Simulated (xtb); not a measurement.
# C2H7GaOSi (SMILES C1[O][GaH][CH2][SiH2]1) at GFN2-xTB

We compute a structure relaxation of C2H7GaOSi. 

The results are computed with xtb 6.7.1.

### 1 The system as given

C2H7GaOSi has 12 atoms, charge 0, and is taken as a singlet. As SMILES, `C1[O][GaH][CH2][SiH2]1`. All atoms were displaced at random from a relaxed shape. The run starts from this shape.

Bond lengths: C1–O2 1.572 Å, O2–Ga3 1.830 Å, Ga3–C4 2.044 Å, C1–Si5 2.084 Å, C4–Si5 1.977 Å, C1–H6 1.034 Å, C1–H7 0.950 Å, Ga3–H8 1.565 Å, C4–H9 1.024 Å, C4–H10 0.943 Å, Si5–H11 1.434 Å, Si5–H12 1.476 Å. Some angles: C1–O2–Ga3 120.6°, O2–C1–Si5 103.7°, O2–Ga3–C4 108.0°, Ga3–C4–Si5 97.9°, C1–Si5–C4 109.4°, O2–C1–H6 105.0°, O2–C1–H7 108.7°, Si5–C1–H6 106.2°, Si5–C1–H7 114.0°, O2–Ga3–H8 107.1°.

### 2 A geometry optimisation at GFN2-xTB

detailed.inp reads:

```
$opt
   engine=inertial
$end
```

struc.tmol reads:

```
$coord
     -2.699776125208      1.659670866214      0.352755175684  c
     -1.837153943839      0.346084442464      2.874651380781  o
      1.065673253460     -1.528882921128      2.979455591652  ga
      2.705445303582     -1.382315762903     -0.514402348384  c
      0.012509986945      0.524247821494     -2.265781623426  si
     -2.406452836143      3.569409190499      0.650216964961  h
     -4.364114614950      1.114031344989     -0.038437029375  h
      1.160291840520     -2.838557611800      5.630268912971  h
      4.282894186113     -0.270608781046     -0.378474348240  h
      2.921365410581     -2.901353210922     -1.421319710115  h
      0.743531640995      2.799591459111     -3.542140442521  h
     -1.279136716498     -1.105546474690     -4.125857945157  h
$end
```

Started as:

```console
$ xtb struc.tmol --gfn 2 -I detailed.inp -o tight > xtb.out 2> xtb.err
```

The log of the run:

```text
* xtb version 6.7.1
[...]
          :  # basis functions                  39          :
[...]
          :  # electrons                        28          :
[...]
          :  Hamiltonian                  GFN2-xTB          :
[...]
          :  net charge                          0          :
          :  unpaired electrons                  0          :
[...]
   *** convergence criteria satisfied after 13 iterations ***
[...]
   *** GEOMETRY OPTIMIZATION CONVERGED AFTER 90 CYCLES ***
[...]
   *** convergence criteria satisfied after 3 iterations ***
[...]
         ::                     SUMMARY                     ::
         :::::::::::::::::::::::::::::::::::::::::::::::::::::
         :: total energy             -14.832123778847 Eh    ::
         :: gradient norm              0.000394813531 Eh/a0 ::
         :: HOMO-LUMO gap              3.868628998272 eV    ::
         ::.................................................::
         :: SCC energy               -14.954177817221 Eh    ::
         :: -> isotropic ES            0.057529824778 Eh    ::
         :: -> anisotropic ES         -0.000149299025 Eh    ::
         :: -> anisotropic XC          0.001549045245 Eh    ::
         :: -> dispersion             -0.007980849366 Eh    ::
         :: repulsion energy           0.122054038374 Eh    ::
         :: add. restraining           0.000000000000 Eh    ::
         :: total charge              -0.000000000000 e     ::
         :::::::::::::::::::::::::::::::::::::::::::::::::::::
[...]
        14        2.0000           -0.3807544             -10.3609 (HOMO)
        15                         -0.2385849              -6.4922 (LUMO)
[...]
     #   Z          covCN         q      C6AA      α(0)
     1   6 c        3.678    -0.010    20.973     6.560
     2   8 o        1.608    -0.394    20.764     6.150
     3  31 ga       2.911     0.149   214.950    32.879
     4   6 c        3.571    -0.200    25.396     7.331
     5  14 si       3.865     0.465    97.624    18.898
     6   1 h        0.924     0.022     2.697     2.568
     7   1 h        0.924     0.022     2.697     2.568
     8   1 h        0.904    -0.034     3.733     3.023
     9   1 h        0.924     0.058     2.223     2.332
    10   1 h        0.925     0.057     2.234     2.338
    11   1 h        0.917    -0.070     4.606     3.357
    12   1 h        0.916    -0.066     4.497     3.317
[...]
     #   Z sym  total        # sym  WBO       # sym  WBO       # sym  WBO
 ---------------------------------------------------------------------------
     1   6 c    3.928 --     2 o    0.982     7 h    0.976     6 h    0.976
                             5 si   0.841
     2   8 o    2.282 --     3 ga   1.147     1 c    0.982
     3  31 ga   3.081 --     2 o    1.147     4 c    0.904     8 h    0.763
     4   6 c    3.975 --    10 h    0.938     9 h    0.934     3 ga   0.904
                             5 si   0.865     8 h    0.157
     5  14 si   3.557 --    11 h    0.879    12 h    0.879     4 c    0.865
                             1 c    0.841
     6   1 h    0.999 --     1 c    0.976
     7   1 h    0.999 --     1 c    0.976
     8   1 h    0.996 --     3 ga   0.763     4 c    0.157
     9   1 h    0.997 --     4 c    0.934
    10   1 h    0.997 --     4 c    0.938
[...]
molecular dipole:
                 x           y           z       tot (Debye)
 q only:        0.594       0.027      -1.352
   full:        0.707      -0.200      -0.686       2.556
molecular quadrupole (traceless):
[...]
          | TOTAL ENERGY              -14.832123778847 Eh   |
          | GRADIENT NORM               0.000394813531 Eh/α |
          | HOMO-LUMO GAP               3.868628998272 eV   |
           -------------------------------------------------
[...]
```

Standard error:

```text
normal termination of xtb
```

It took 1.3 s on 1 thread of Intel Xeon at 2.50GHz (Skylake/Cascade Lake), shared host.

The path in brief:

```csv
step,energy from the first frame kept (eV)
0,0.0000
4,-1.1519
8,-1.3793
12,-1.4041
16,-1.4512
20,-1.4911
24,-1.4937
28,-1.4977
32,-1.5045
36,-1.5111
40,-1.5206
44,-1.5277
48,-1.5314
52,-1.5339
56,-1.5347
60,-1.5349
64,-1.5353
68,-1.5356
72,-1.5358
76,-1.5361
80,-1.5364
84,-1.5368
88,-1.5371
90,-1.5372
```

After the run. Bond lengths: C1–O2 1.420 Å, O2–Ga3 1.771 Å, Ga3–C4 2.053 Å, C1–Si5 1.936 Å, C4–Si5 1.911 Å, C1–H6 1.096 Å, C1–H7 1.096 Å, Ga3–H8 1.555 Å, C4–H9 1.091 Å, C4–H10 1.090 Å, Si5–H11 1.470 Å, Si5–H12 1.472 Å. Some angles: C1–O2–Ga3 119.3°, O2–C1–Si5 112.0°, O2–Ga3–C4 103.7°, Ga3–C4–Si5 99.4°, C1–Si5–C4 104.7°, O2–C1–H6 108.4°, O2–C1–H7 108.2°, Si5–C1–H6 110.7°, Si5–C1–H7 110.5°, O2–Ga3–H8 111.1°.

### 3 Outcome

Level: GFN2-xTB.

| quantity | value |
| --- | --- |
| total energy at the end | -14.83212 Eh |
| dipole moment | 2.56 D |
| HOMO energy | -10.36 eV |
| LUMO energy | -6.49 eV |
| HOMO–LUMO gap | 3.87 eV |
| dispersion energy | -20.95 kJ/mol |
| mean polarisability (D4 model) | 91.3 bohr³ |

**Reading.** At the final geometry: Bond lengths: C1–O2 1.420 Å, O2–Ga3 1.771 Å, Ga3–C4 2.053 Å, C1–Si5 1.936 Å, C4–Si5 1.911 Å, C1–H6 1.096 Å, C1–H7 1.096 Å, Ga3–H8 1.555 Å, C4–H9 1.091 Å, C4–H10 1.090 Å, Si5–H11 1.470 Å, Si5–H12 1.472 Å. Some angles: C1–O2–Ga3 119.3°, O2–C1–Si5 112.0°, O2–Ga3–C4 103.7°, Ga3–C4–Si5 99.4°, C1–Si5–C4 104.7°, O2–C1–H6 108.4°, O2–C1–H7 108.2°, Si5–C1–H6 110.7°, Si5–C1–H7 110.5°, O2–Ga3–H8 111.1°. The optimisation took 90 steps and changed the energy by -1.537 eV.
